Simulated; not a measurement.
**MgCd3F8: the cell at several levels of theory**

Aim: relax MgCd3F8 built on the fluorite host prototype with PBE, r2SCAN and PBEsol and see how far the functionals disagree on the cell. This is a trial cell built on a prototype, not taken from a measured structure, and it needn't be the compound's ground state.

Code: an electronic-structure code. PAW datasets, plane waves, zero pressure. Values at 0 K without nuclear motion; spin polarisation is off, and the phase may be a hypothetical one.

## (1) The cell

This is the cell as the run starts from it, not yet at rest; its lengths are not the crystal's.

It is orthorhombic, Cmmm (No. 65); a = 7.104 Å, b = 10.047 Å, c = 3.552 Å in the conventional setting, 10.56 Å³ an atom. Near Cd stand 8 F at 2.18 Å; near F stand 3 Cd at 2.18 Å and 1 Mg at 2.18 Å; near F stand 2 Cd at 2.18 Å and 2 Mg at 2.18 Å; near F stand 4 Cd at 2.18 Å.

Structure file:

```cif
data_structure
_symmetry_space_group_name_H-M 'P 1'
_symmetry_Int_Tables_number 1
_cell_length_a 6.1523
_cell_length_b 6.1523
_cell_length_c 3.5521
_cell_angle_alpha 90.000
_cell_angle_beta 90.000
_cell_angle_gamma 109.471
_cell_volume 126.76
loop_
_atom_site_label
_atom_site_type_symbol
_atom_site_fract_x
_atom_site_fract_y
_atom_site_fract_z
_atom_site_occupancy
Cd1 Cd 0.00000 0.50000 0.00000 1
F1 F 0.37500 0.12500 0.50000 1
F2 F 0.12500 0.37500 0.50000 1
Cd2 Cd 0.50000 0.50000 0.50000 1
F3 F 0.87500 0.12500 0.00000 1
F4 F 0.62500 0.37500 0.00000 1
Mg1 Mg 0.00000 0.00000 0.50000 1
F5 F 0.37500 0.62500 0.00000 1
F6 F 0.12500 0.87500 0.00000 1
Cd3 Cd 0.50000 0.00000 0.00000 1
F7 F 0.87500 0.62500 0.50000 1
F8 F 0.62500 0.87500 0.50000 1
```

## (2) PBE: cell and atoms

input.yaml reads:

```yaml
crystal:
  lattice:
    - [3.55205772, -5.02336821, 0.0]
    - [3.55205772, 5.02336821, 0.0]
    - [0.0, 0.0, 3.55205772]
  atoms:
    - { symbol: Cd, position: [0.0, 0.5, 0.0] }
    - { symbol: F, position: [0.375, 0.125, 0.5] }
    - { symbol: F, position: [0.125, 0.375, 0.5] }
    - { symbol: Cd, position: [0.5, 0.5, 0.5] }
    - { symbol: F, position: [0.875, 0.125, 0.0] }
    - { symbol: F, position: [0.625, 0.375, 0.0] }
    - { symbol: Mg, position: [0.0, 0.0, 0.5] }
    - { symbol: F, position: [0.375, 0.625, 0.0] }
    - { symbol: F, position: [0.125, 0.875, 0.0] }
    - { symbol: Cd, position: [0.5, 0.0, 0.0] }
    - { symbol: F, position: [0.875, 0.625, 0.5] }
    - { symbol: F, position: [0.625, 0.875, 0.5] }
kpoints:
  mp_grid: { grid: [4, 4, 6] }
hamiltonian:
  xc: pbe
scf:
  occupations: { method: fermi_dirac, width: 0.02 }
relax:
  f_tol: 0.005
  cell: {}
output:
  write_density: true
  write_potential: true
  elf: true
  volumetric_format: npy
```

Output:

```text
Engine: dft, x86_64-unknown-linux-gnu
Pseudopotentials: kind: paw
Pseudopotential: Cd, paw, valence charge 20, recommended cutoff 420 eV (normal), Cd.paw
Pseudopotential: F, paw, valence charge 7, recommended cutoff 420 eV (normal), F.paw
Pseudopotential: Mg, paw, valence charge 10, recommended cutoff 420 eV (normal), Mg.paw
Functional definition: PBE
  parameter kappa = 0.804
  parameter beta = 0.06672455060314922
  exchange = pbe_x(kappa = kappa, mu = beta*pi^2/3)
  correlation = pbe_c(beta = beta)
Crystal: 12 atoms, lattice volume = 126.761 Å³
Basis set: ecut = 420 eV, 2465 PW (Γ), exchange–correlation on 90×90×48 points (8 copies of the dense FFT grid, shifted against one another)
Bands: 76, of which v1, the nominal top of the filled ones, is band 63 counted from 1 (62 counted from 0)
Symmetry: 8 space group operations
Space group: Cmmm (ITA 65), of the structure as read, at distance tolerance 5.0e-5 Å
k-points: 28 of 96
Non-local potential: Cd, projectors of the file, l = 0: 3, l = 1: 2, l = 2: 2, l = 3: 1
Non-local potential: F, projectors of the file, l = 0: 2, l = 1: 2, l = 2: 1
Non-local potential: Mg, projectors of the file, l = 0: 3, l = 1: 2, l = 2: 1
PAW form: soft (Blöchl's): semilocal exchange-correlation on the pseudo side does not see the compensation charge
PAW one-centre angular grid: Cd, 590 points (default); XC on 64 Gauss nodes
PAW one-centre angular grid: F, 110 points (default); XC on 64 Gauss nodes
PAW one-centre angular grid: Mg, 110 points (default); XC on 64 Gauss nodes
Initial density: superposition of atomic densities (neutral atoms: chi_scale 0, normalization atom), corrected by the library's trained network
Initial wavefunctions: pseudopotential atomic-orbital guess
Functional: x = pbe(κ = 0.804, μ = 0.2195149727645171), c = pbe(β = 0.06672455060314922)
SCF iter   1: F=—  HF=-33158.411069 eV  |F-HF|=—  |Δ(HF+E_count)|=         —  Δρ=2.07e-3  dr2=3.09e-3  ethr=1.77e-3  ⟨swp⟩=6.2  Hψ=7696  notcnv=0  defer=3
preconditioner: auto → Resta (q_TF=auto, 2.726 Å⁻¹)  ε∞=4.2  [insulator: Δε(μ)=4.173 eV  Ē_g=17.947 eV  σ=0.020 eV  W_gap=1.00  n_scr=36 (ndim 8)  ℏωp=32.0 eV  f_vac=0.103  D(μ)=0.00/eV (n_scr^D=0)  ε∞_Penn≈4.2]
SCF iter   2: F=—  HF=-33158.410954 eV  |F-HF|=—  |Δ(HF+E_count)|=   1.15e-4  Δρ=6.70e-4  dr2=3.98e-4  ethr=2.45e-6  ⟨swp⟩=3.1  Hψ=4592  notcnv=0  defer=196
SCF iter   3: F=—  HF=-33158.412295 eV  |F-HF|=—  |Δ(HF+E_count)|=   1.34e-3  Δρ=3.02e-4  dr2=6.87e-5  ethr=3.16e-7  ⟨swp⟩=2.0  Hψ=3247  notcnv=0  defer=196
SCF iter   4: F=—  HF=-33158.413730 eV  |F-HF|=—  |Δ(HF+E_count)|=   1.43e-3  Δρ=8.36e-5  dr2=7.95e-6  ethr=5.46e-8  ⟨swp⟩=2.0  Hψ=3776  notcnv=0  defer=196
SCF iter   5: F=—  HF=-33158.413742 eV  |F-HF|=—  |Δ(HF+E_count)|=   1.15e-5  Δρ=3.24e-5  dr2=1.19e-6  ethr=6.31e-9  ⟨swp⟩=2.0  Hψ=3199  notcnv=0  defer=196
SCF iter   6: F=—  HF=-33158.413742 eV  |F-HF|=—  |Δ(HF+E_count)|=   7.47e-7  Δρ=1.88e-5  dr2=3.58e-7  ethr=9.44e-10  ⟨swp⟩=2.0  Hψ=3248  notcnv=0  defer=196
SCF iter   7: F=-33158.413742 eV  HF=-33158.413742 eV  |F-HF|=4.46e-8  |Δ(HF+E_count)|=   7.25e-8  Δρ=4.98e-6  dr2=2.78e-8  ethr=7.94e-11  ⟨swp⟩=6.1  Hψ=13287  notcnv=0
SCF 1 converged in 7 iterations: F = -33158.413742 eV  dr2 = 2.78e-8
relax step   1: F+E_penalty+E_count = -33158.41374238 eV  Δ(F+E_penalty+E_count) = +0.000e0 eV  max|allowed force component| = 1.814e0 eV/Å  Δτ_max = 0.0000 Å  P = +34.045 GPa  Ω = 126.761 Å³  (7 SCF iters, dr2 threshold 1.00e-7 eV, accepted)
[... from here on, the SCF cycles and remarks between the steps are left out ...]
relax step   2: F+E_penalty+E_count = -33160.91444904 eV  Δ(F+E_penalty+E_count) = -2.501e0 eV  max|allowed force component| = 2.856e-1 eV/Å  Δτ_max = 0.0974 Å  P = +4.465 GPa  Ω = 145.945 Å³  energy of the carried Pulay correction = -8.493e-2 eV  (8 SCF iters, dr2 threshold 1.20e-6 eV, accepted)
relax step   3: F+E_penalty+E_count = -33160.97465314 eV  Δ(F+E_penalty+E_count) = -6.020e-2 eV  max|allowed force component| = 9.121e-2 eV/Å  Δτ_max = 0.0212 Å  P = +0.812 GPa  Ω = 149.421 Å³  energy of the carried Pulay correction = -9.906e-2 eV  (7 SCF iters, dr2 threshold 1.20e-6 eV, accepted)
relax step   4: F+E_penalty+E_count = -33160.97863017 eV  Δ(F+E_penalty+E_count) = -3.977e-3 eV  max|allowed force component| = 6.496e-2 eV/Å  Δτ_max = 0.0159 Å  P = +0.023 GPa  Ω = 150.185 Å³  energy of the carried Pulay correction = -1.021e-1 eV  (6 SCF iters, dr2 threshold 1.20e-6 eV, accepted)
relax step   5: F+E_penalty+E_count = -33160.97887343 eV  Δ(F+E_penalty+E_count) = -2.433e-4 eV  max|allowed force component| = 1.248e-2 eV/Å  Δτ_max = 0.0093 Å  P = -0.079 GPa  Ω = 150.326 Å³  energy of the carried Pulay correction = -1.027e-1 eV  (5 SCF iters, dr2 threshold 2.64e-7 eV, accepted)
relax step   6: F+E_penalty+E_count = -33160.97934933 eV  Δ(F+E_penalty+E_count) = -4.759e-4 eV  max|allowed force component| = 7.494e-4 eV/Å  Δτ_max = 0.0018 Å  P = -0.004 GPa  Ω = 150.235 Å³  energy of the carried Pulay correction = -1.023e-1 eV  (5 SCF iters, dr2 threshold 2.98e-8 eV, accepted)
relax step   7: F+E_penalty+E_count = -33161.28646095 eV  Δ(F+E_penalty+E_count) = -3.071e-1 eV  max|allowed force component| = 6.800e-3 eV/Å  Δτ_max = 0.0000 Å  P = +3.286 GPa  Ω = 150.235 Å³  stress off target by 3.44e0 GPa  SCF on the basis re-selected at this cell (its energy is not comparable with the rows above)  (10 SCF iters)
relax step   8: F+E_penalty+E_count = -33161.31514083 eV  Δ(F+E_penalty+E_count) = -2.868e-2 eV  max|allowed force component| = 8.262e-3 eV/Å  Δτ_max = 0.0040 Å  P = +0.768 GPa  Ω = 153.830 Å³  energy of the carried Pulay correction = -1.690e-2 eV  (7 SCF iters, dr2 threshold 1.20e-6 eV, accepted)
relax step   9: F+E_penalty+E_count = -33161.31043108 eV  Δ(F+E_penalty+E_count) = +4.710e-3 eV  max|allowed force component| = 1.512e-2 eV/Å  Δτ_max = 0.0025 Å  P = -0.149 GPa  Ω = 155.264 Å³  energy of the carried Pulay correction = -2.464e-2 eV  (6 SCF iters, dr2 threshold 1.20e-6 eV, accepted)
relax step  10: F+E_penalty+E_count = -33161.31189998 eV  Δ(F+E_penalty+E_count) = -1.469e-3 eV  max|allowed force component| = 2.454e-3 eV/Å  Δτ_max = 0.0015 Å  P = -0.002 GPa  Ω = 155.034 Å³  energy of the carried Pulay correction = -2.336e-2 eV  (5 SCF iters, dr2 threshold 1.26e-7 eV, accepted)
relax step  11: F+E_penalty+E_count = -33161.33664501 eV  Δ(F+E_penalty+E_count) = -2.475e-2 eV  max|allowed force component| = 2.395e-3 eV/Å  Δτ_max = 0.0000 Å  P = +0.074 GPa  Ω = 155.034 Å³  stress off target by 1.70e-1 GPa  SCF on the basis re-selected at this cell (its energy is not comparable with the rows above)  (7 SCF iters)
relax step  12: F+E_penalty+E_count = -33161.33633963 eV  Δ(F+E_penalty+E_count) = +3.054e-4 eV  max|allowed force component| = 1.328e-3 eV/Å  Δτ_max = 0.0018 Å  P = +0.002 GPa  Ω = 155.165 Å³  energy of the carried Pulay correction = -5.580e-4 eV  (6 SCF iters, dr2 threshold 7.19e-8 eV, accepted)
relax step  13: F+E_penalty+E_count = -33161.33688855 eV  Δ(F+E_penalty+E_count) = -5.489e-4 eV  max|allowed force component| = 1.379e-3 eV/Å  Δτ_max = 0.0000 Å  P = +0.004 GPa  Ω = 155.165 Å³  stress off target by 4.71e-2 GPa  SCF on the basis re-selected at this cell (its energy is not comparable with the rows above)  (7 SCF iters)
basis re-selected at this cell: Δ(F+E_penalty+E_count) = -5.489e-4 eV, ΔP = +0.002 GPa vs the last step (what re-selecting the basis moved, of the pressure what is left beyond the Pulay correction that the steps carried, after the strain that the cell walked since its last selection, with what the two solves' SCF thresholds leave and, on support functions, any second-order correction that the steps lacked; it is no measure of the basis error at this ecutwfc). This SCF's stress stands 4.71e-2 GPa from its target on what of the cell is left free (relax.cell.stress_tol is 5.00e-2 GPa) and its largest allowed force component is 1.38e-3 eV/Å (relax.f_tol is 5.00e-3 eV/Å): within both
SCF converged after 7 iterations
Free energy (F): -33161.336889 eV
Harris-Foulkes:  -33161.336889 eV  (|F-HF|=0.00e0)
Internal energy: -33161.336889 eV  (E = F + TS)
E sigma→0 (E₀):  -33161.336889 eV
Fermi energy:    7.086421 eV
--- Per-component energies (eV) ---
  E_band       = -1912.902440
  E_kinetic    = 3244.060863
  E_local      = -15654.744910  (includes V_loc(G=0)·N_el)
  E_nonlocal   = 793.505188
  E_hartree    = 6708.101589
  E_xc         = -1194.663427
  E_vxc        = -1516.448618  (∫ρ·V_xc dr)
  E_paw        = -14157.628401  (= ΣΔE_a)
  E_vpaw       = -2195.495003  (= ΣTr[D̂ρ^β])
  E_aug_tail   = 0.016579  (compensation charges beyond the density's cutoff)
  E_ewald      = -12899.984369
  E_smearing   = -0.000000  (= −TS)
  E_closure    = 0.000000  (closes the sum)
  Σ components = -33161.336889   (vs F -33161.336889, Δ=0.00e0)
--- Forces (eV/Å), atoms counted from 1 ---
  atom   1  Cd     0.00000000     0.00000000     0.00000000
  atom   2  F     -0.00045252     0.00137851    -0.00000000
  atom   3  F     -0.00045252    -0.00137851     0.00000000
  atom   4  Cd     0.00000000     0.00000000     0.00000000
  atom   5  F     -0.00000000    -0.00020954    -0.00000000
  atom   6  F      0.00000000    -0.00105275     0.00000000
  atom   7  Mg     0.00000000    -0.00000000     0.00000000
  atom   8  F     -0.00000000     0.00105275    -0.00000000
  atom   9  F      0.00000000     0.00020954     0.00000000
  atom  10  Cd     0.00000000     0.00000000     0.00000000
  atom  11  F      0.00045252     0.00137851    -0.00000000
  atom  12  F      0.00045252    -0.00137851     0.00000000
  max |Σ_I F_I| component: 6.51e-19 eV/Å
--- Stress (GPa, compression-positive) ---
       -0.034114       0.000000       0.000000
        0.000000      -0.002007       0.000000
        0.000000       0.000000       0.047121
  P = ⅓ Tr σ = 0.0037 GPa (0.037 kbar)
--- Band table (eV; the first three rows and the last of 28) ---
  k-point 0: bands = ["-93.3698", "-93.1686", "-93.1685", "-66.8765", "-54.4883", "-54.4743", "-54.4614", "-54.2848", "-54.2846", "-54.2845", "-54.2836", "-54.2536", "-54.2530", "-33.6337", "-33.6313", "-33.6261", "-15.4956", "-15.1516", "-15.0138", "-14.7974", "-14.7518", "-14.7034", "-14.3796", "-14.0561", "-0.3136", "-0.3106", "-0.2090", "0.0712", "0.1577", "0.3200", "0.3370", "0.4796", "0.6490", "0.7334", "0.7695", "0.8114", "0.8890", "0.9381", "1.0003", "2.0558", "2.4076", "2.4110", "2.6480", "2.7544", "3.1520", "3.1522", "3.4207", "3.4522", "3.5402", "3.6877", "4.0781", "4.2291", "4.2343", "4.4804", "4.5166", "4.5970", "4.6153", "4.6733", "4.7326", "4.8318", "5.0633", "5.2561", "5.3160", "8.6406", "12.3266", "12.5715", "14.1000", "14.8884", "15.3831", "15.4074", "17.1404", "17.8668", "18.1907", "18.3617", "19.1719", "19.4274"]
[... 3 lines left out ...]
--- Relaxed structure (10 steps of the walk, 10 accepted, 3 SCFs on fresh bases) ---
  F+E_penalty+E_count = -33161.33688855 eV   max|allowed force component| = 1.379e-3 eV/Å   (the final SCF, on the basis selected at the relaxed cell)
  cell:  # Å, volume = 155.1653 Å³
    - [3.7547568293604154, -5.382158664025718, 0.0]
    - [3.7547568293604154, 5.382158664025718, 0.0]
    - [0.0, 0.0, 3.839073250473593]
  atoms:
    - { symbol: Cd, position: [-2.7755575615628914e-17, 0.5, 0.0] }
    - { symbol: F, position: [0.35465221571745387, 0.11429467417901244, 0.5] }
    - { symbol: F, position: [0.11429467417901244, 0.35465221571745387, 0.5] }
    - { symbol: Cd, position: [0.49999999999999994, 0.49999999999999994, 0.5] }
    - { symbol: F, position: [0.8835170159077417, 0.11648298409225821, 0.0] }
    - { symbol: F, position: [0.6247910232271573, 0.3752089767728425, 0.0] }
    - { symbol: Mg, position: [-2.0168949443884197e-19, -2.0528668967770973e-19, 0.5] }
    - { symbol: F, position: [0.3752089767728425, 0.6247910232271573, 0.0] }
    - { symbol: F, position: [0.11648298409225821, 0.8835170159077417, 0.0] }
    - { symbol: Cd, position: [0.5, -2.7755575615628914e-17, 0.0] }
    - { symbol: F, position: [0.8857053258209876, 0.6453477842825462, 0.5] }
    - { symbol: F, position: [0.6453477842825462, 0.8857053258209876, 0.5] }
```

It took 16 s on 1 × NVIDIA H100 80GB HBM3 with 2 threads of AMD EPYC 7R13 (Zen 3), shared host; peak host memory 1.3 GiB.

Step by step:

| step | energy change (meV/atom) | largest force (eV/Å) | pressure (GPa) | volume (Å³/atom) |
| --- | --- | --- | --- | --- |
| 1 | 0.0 | 1.8139 | 34.05 | 10.563 |
| 2 | -208.4 | 0.2856 | 4.46 | 12.162 |
| 3 | -213.4 | 0.0912 | 0.81 | 12.452 |
| 4 | -213.7 | 0.0650 | 0.02 | 12.515 |
| 5 | -213.8 | 0.0125 | -0.08 | 12.527 |
| 6 | -213.8 | 0.0007 | 0.00 | 12.520 |
| 7 | -239.4 | 0.0068 | 3.29 | 12.520 |
| 8 | -241.8 | 0.0083 | 0.77 | 12.819 |
| 9 | -241.4 | 0.0151 | -0.15 | 12.939 |
| 10 | -241.5 | 0.0025 | 0.00 | 12.919 |
| 11 | -243.6 | 0.0024 | 0.07 | 12.919 |
| 12 | -243.5 | 0.0013 | 0.00 | 12.930 |
| 13 | -243.6 | 0.0014 | 0.00 | 12.930 |

Steps 7, 11 solve the same cell on a plane-wave basis chosen anew, so the energy can jump there without a move.

The table lists every geometry solved, with passes on a fresh basis, whose energies don't compare exactly with the rows above.

|  | before | after | change |
| --- | --- | --- | --- |
| a (Å) | 7.104 | 7.510 | +5.71 % |
| b (Å) | 10.047 | 10.764 | +7.14 % |
| c (Å) | 3.552 | 3.839 | +8.08 % |
| volume (Å³/atom) | 10.563 | 12.930 | +22.41 % |
| shortest distance (Å) | 2.175 | 2.185 | +0.45 % |
| space group | Cmmm | Cmmm | same |

Axes a, b and c in the maps are those of this run's conventional cell (a, b, c = 7.510, 10.764, 3.839 Å).

Density in a lattice plane of the grid's cell (edges 7.51 and 10.76 Å, at 0.500 of the third edge), which holds F and Cd and Mg.

Ten even steps from ' ' (0.01 e/Å³) to '@' (31.44 e/Å³):
```
..            ..::..            
      ..--              --..    
      ..::              ::..    
                                
                                
                                
        ::..          ..::      
        --..          ..--      
::..            ..            ..
%%--          ::@@::          --
::..            ..            ..
        --..          ..--      
        ::..          ..::      
                                
                                
                                
      ..::              ::..    
      ..--              --..    
..            ..::..            
@@::          --%%--          ::
```
Columns run along the first of these edges and rows up along the second, over one cell in 16 and 20 even steps from the bottom left corner. Atoms in the plane (fractional): F at (0.23, 0.88), F at (0.73, 0.38), F at (0.23, 0.12), F at (0.73, 0.62), Cd at (0.00, 0.50), Cd at (0.50, 0.00), Mg at (0.00, 0.00), Mg at (0.50, 0.50), F at (0.27, 0.38), F at (0.77, 0.88), F at (0.27, 0.62), F at (0.77, 0.12).

ELF in the same plane.

Ten even steps from '0' (0.00) to '9' (0.91):
```
4227731464137722
0078782121287870
0178783000387871
0026640000046620
0000000000000000
0004662000266400
0038787101787830
2128787000787821
6413772242277314
9620000424000026
6413772242277314
2128787000787821
0038787101787830
0004662000266400
0000000000000000
0026640000046620
0178783000387871
0078782121287870
4227731464137722
2400002696200004
```
Columns run along the first of these edges and rows up along the second, over one cell in 16 and 20 even steps from the bottom left corner. Atoms in the plane (fractional): F at (0.23, 0.88), F at (0.73, 0.38), F at (0.23, 0.12), F at (0.73, 0.62), Cd at (0.00, 0.50), Cd at (0.50, 0.00), Mg at (0.00, 0.00), Mg at (0.50, 0.50), F at (0.27, 0.38), F at (0.77, 0.88), F at (0.27, 0.62), F at (0.77, 0.12).

Both are smooth fields of the valence electrons: close to the nuclei they are not physical.

The highest ELF values outside the cores: 0.83 in the shell around F, 0.6 Å from F.

[end of part 1 of 3]
